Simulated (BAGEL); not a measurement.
# UHF/3-21G (density fitting with qzvpp-jkfit) run of SiN2H4F (SMILES N[Si](N)F)

What is the vertical electron affinity of SiN2H4F at UHF/3-21G (density fitting with qzvpp-jkfit)? 

The results are computed with BAGEL 1.2.2.

### Step 1. The molecule

SiN2H4F has 8 atoms, charge 0, and is taken as a doublet. As SMILES, `N[Si](N)F`. The shape is that of a PBE0-D4/def2-TZVP optimisation. This is one conformer, not always the lowest.

Bond lengths: N1–Si2 1.712 Å, Si2–N3 1.701 Å, Si2–F4 1.611 Å, N1–H5 1.008 Å, N1–H6 1.008 Å, N3–H7 1.005 Å, N3–H8 1.009 Å. Angles: N1–Si2–N3 106.6°, N1–Si2–F4 103.4°, N3–Si2–F4 115.9°, Si2–N1–H5 119.3°, Si2–N1–H6 119.1°, Si2–N3–H7 121.7°, Si2–N3–H8 121.3°, H5–N1–H6 111.5°, H7–N3–H8 112.7°.

### Step 2. A single-point energy at UHF/3-21G (density fitting with qzvpp-jkfit)

job.json

```json
{ "bagel": [

{
  "title": "molecule",
  "basis": "3-21g",
  "df_basis": "qzvpp-jkfit",
  "angstrom": true,
  "geometry": [
    { "atom": "N", "xyz": [      -0.814900,       1.031500,      -0.359900 ] },
    { "atom": "Si", "xyz": [       0.517200,      -0.020700,      -0.581300 ] },
    { "atom": "N", "xyz": [       0.780300,      -0.793300,       0.910700 ] },
    { "atom": "F", "xyz": [       0.045300,      -0.971200,      -1.794000 ] },
    { "atom": "H", "xyz": [      -1.331700,       1.348900,      -1.165000 ] },
    { "atom": "H", "xyz": [      -0.763800,       1.744700,       0.350200 ] },
    { "atom": "H", "xyz": [       1.648600,      -1.254800,       1.120500 ] },
    { "atom": "H", "xyz": [       0.011100,      -1.142300,       1.463200 ] }
  ]
},

{
  "title": "uhf",
  "nopen": 1
},

{
  "title": "print",
  "file": "orbitals.molden",
  "orbitals": true
}

]}
```

The run is started by

```
BAGEL_NUM_THREADS=1 BAGEL job.json > job.out
```

What it wrote:

```text
* using 1 threads per process

  ===============================================================
  ===============================================================

  *** Geometry ***

  { "atom" : "N", "xyz" : [     -1.539938,      1.949252,     -0.680112 ] },
  { "atom" : "Si", "xyz" : [      0.977366,     -0.039117,     -1.098498 ] },
  { "atom" : "N", "xyz" : [      1.474553,     -1.499120,      1.720974 ] },
  { "atom" : "F", "xyz" : [      0.085605,     -1.835302,     -3.390169 ] },
  { "atom" : "H", "xyz" : [     -2.516548,      2.549052,     -2.201531 ] },
  { "atom" : "H", "xyz" : [     -1.443373,      3.297005,      0.661782 ] },
  { "atom" : "H", "xyz" : [      3.115402,     -2.371228,      2.117438 ] },
  { "atom" : "H", "xyz" : [      0.020976,     -2.158634,      2.765047 ] },

  Number of auxiliary basis functions:      431

  Since a DF basis is specified, we compute 2- and 3-index integrals:
    o Being stored without compression. Storage requirement is 0.008 GB

  Number of basis functions:       48
  Number of electrons      :       41

    * METHOD: MOLECULE                             0.11

  *** Open-shell HF ***

  === Nuclear Repulsion ===
   175.0785600732

      * DIIS with orbital gradients will be used.

  === UHF iteration (3-21g) ===
      0       -496.80096200          0.06704002           0.04
      1       -496.95712963          0.03361200           0.04
      2       -496.99246385          0.01792052           0.04
      3       -497.00479861          0.00082880           0.04
      4       -497.00506602          0.00023754           0.04
      5       -497.00508862          0.00011617           0.04
      6       -497.00509690          0.00003043           0.04
      7       -497.00509824          0.00001358           0.04
      8       -497.00509856          0.00000480           0.04
      9       -497.00509859          0.00000195           0.04
     10       -497.00509859          0.00000073           0.04
     11       -497.00509859          0.00000036           0.04
     12       -497.00509859          0.00000017           0.04
     13       -497.00509859          0.00000006           0.04
     14       -497.00509859          0.00000003           0.04
     15       -497.00509859          0.00000002           0.04
     16       -497.00509859          0.00000001           0.04
     17       -497.00509859          0.00000000           0.04
    * SCF iteration converged.

    * S^2 (UHF) is 0.7538

    * Permanent dipole moment:
           (   -0.277873,    -0.552428,    -0.621438) a.u.

    * METHOD: UHF                                  0.83

    * METHOD: PRINT                                0.00

  ===============================================================
```

Run time: 1.1 s. Hardware: 1 thread of Arm Neoverse V2, shared host.

### Step 3. The singlet anion at the same level

input.json

```json
{ "bagel": [

{
  "title": "molecule",
  "basis": "3-21g",
  "df_basis": "qzvpp-jkfit",
  "angstrom": true,
  "geometry": [
    { "atom": "N", "xyz": [   -0.814900,    1.031500,   -0.359900 ] },
    { "atom": "Si", "xyz": [    0.517200,   -0.020700,   -0.581300 ] },
    { "atom": "N", "xyz": [    0.780300,   -0.793300,    0.910700 ] },
    { "atom": "F", "xyz": [    0.045300,   -0.971200,   -1.794000 ] },
    { "atom": "H", "xyz": [   -1.331700,    1.348900,   -1.165000 ] },
    { "atom": "H", "xyz": [   -0.763800,    1.744700,    0.350200 ] },
    { "atom": "H", "xyz": [    1.648600,   -1.254800,    1.120500 ] },
    { "atom": "H", "xyz": [    0.011100,   -1.142300,    1.463200 ] }
  ]
},
{
  "title": "hf",
  "charge": -1
},
{
  "title": "print",
  "file": "orbitals.molden",
  "orbitals": true
}

]}
```

The run is started by

```
BAGEL_NUM_THREADS=1 BAGEL input.json > input.out
```

What it wrote:

```text
* using 1 threads per process

  ===============================================================
  ===============================================================

  *** Geometry ***

  { "atom" : "N", "xyz" : [     -1.539938,      1.949252,     -0.680112 ] },
  { "atom" : "Si", "xyz" : [      0.977366,     -0.039117,     -1.098498 ] },
  { "atom" : "N", "xyz" : [      1.474553,     -1.499120,      1.720974 ] },
  { "atom" : "F", "xyz" : [      0.085605,     -1.835302,     -3.390169 ] },
  { "atom" : "H", "xyz" : [     -2.516548,      2.549052,     -2.201531 ] },
  { "atom" : "H", "xyz" : [     -1.443373,      3.297005,      0.661782 ] },
  { "atom" : "H", "xyz" : [      3.115402,     -2.371228,      2.117438 ] },
  { "atom" : "H", "xyz" : [      0.020976,     -2.158634,      2.765047 ] },

  Number of auxiliary basis functions:      431

  Since a DF basis is specified, we compute 2- and 3-index integrals:
    o Being stored without compression. Storage requirement is 0.008 GB

  Number of basis functions:       48
  Number of electrons      :       41

    * METHOD: MOLECULE                             0.11

  *** RHF ***

  === Nuclear Repulsion ===
   175.0785600732

      * DIIS with orbital gradients will be used.

  === RHF iteration (3-21g) ===
      0       -496.70308322          0.03745863           0.02
      1       -496.89555373          0.01820283           0.02
      2       -496.94941628          0.00131951           0.02
      3       -496.95080384          0.00031668           0.02
      4       -496.95092806          0.00011871           0.02
      5       -496.95094102          0.00003685           0.02
      6       -496.95094226          0.00000805           0.02
      7       -496.95094232          0.00000213           0.02
      8       -496.95094233          0.00000048           0.02
      9       -496.95094233          0.00000018           0.02
     10       -496.95094233          0.00000008           0.02
     11       -496.95094233          0.00000002           0.02
     12       -496.95094233          0.00000001           0.02
    * SCF iteration converged.

    * Permanent dipole moment:
           (    1.146769,     0.227484,    -0.920055) a.u.

    * METHOD: HF                                   0.36

    * METHOD: PRINT                                0.00

  ===============================================================
```

Run time: 0.6 s. Hardware: 1 thread of Arm Neoverse V2, shared host.

### Step 4. Outcome

At UHF/3-21G (density fitting with qzvpp-jkfit):

| quantity | value |
| --- | --- |
| doublet SiN2H4F: total energy | -497.00510 Eh |
| doublet SiN2H4F: dipole moment | 2.23 D |
| doublet SiN2H4F: ⟨S²⟩ | 0.754 |
| singlet anion: total energy | -496.95094 Eh |
| singlet anion: HOMO energy | 0.77 eV |
| singlet anion: LUMO energy | 12.18 eV |
| singlet anion: HOMO–LUMO gap (to an unbound level, set by the basis) | 11.41 eV |
| vertical electron affinity (to the singlet anion) | -1.474 eV |

What this shows: The anion lies 1.47 eV (142 kJ/mol) above the neutral: the electron isn't bound at this level, and such a value depends on the basis. Without diffuse functions anions come out too high. Hartree–Fock misses the correlation that binds many anions. The HOMO (singlet anion) lies at positive energy, 0.77 eV: the electron is unbound at this level or held by a compact basis; values depend on the basis.
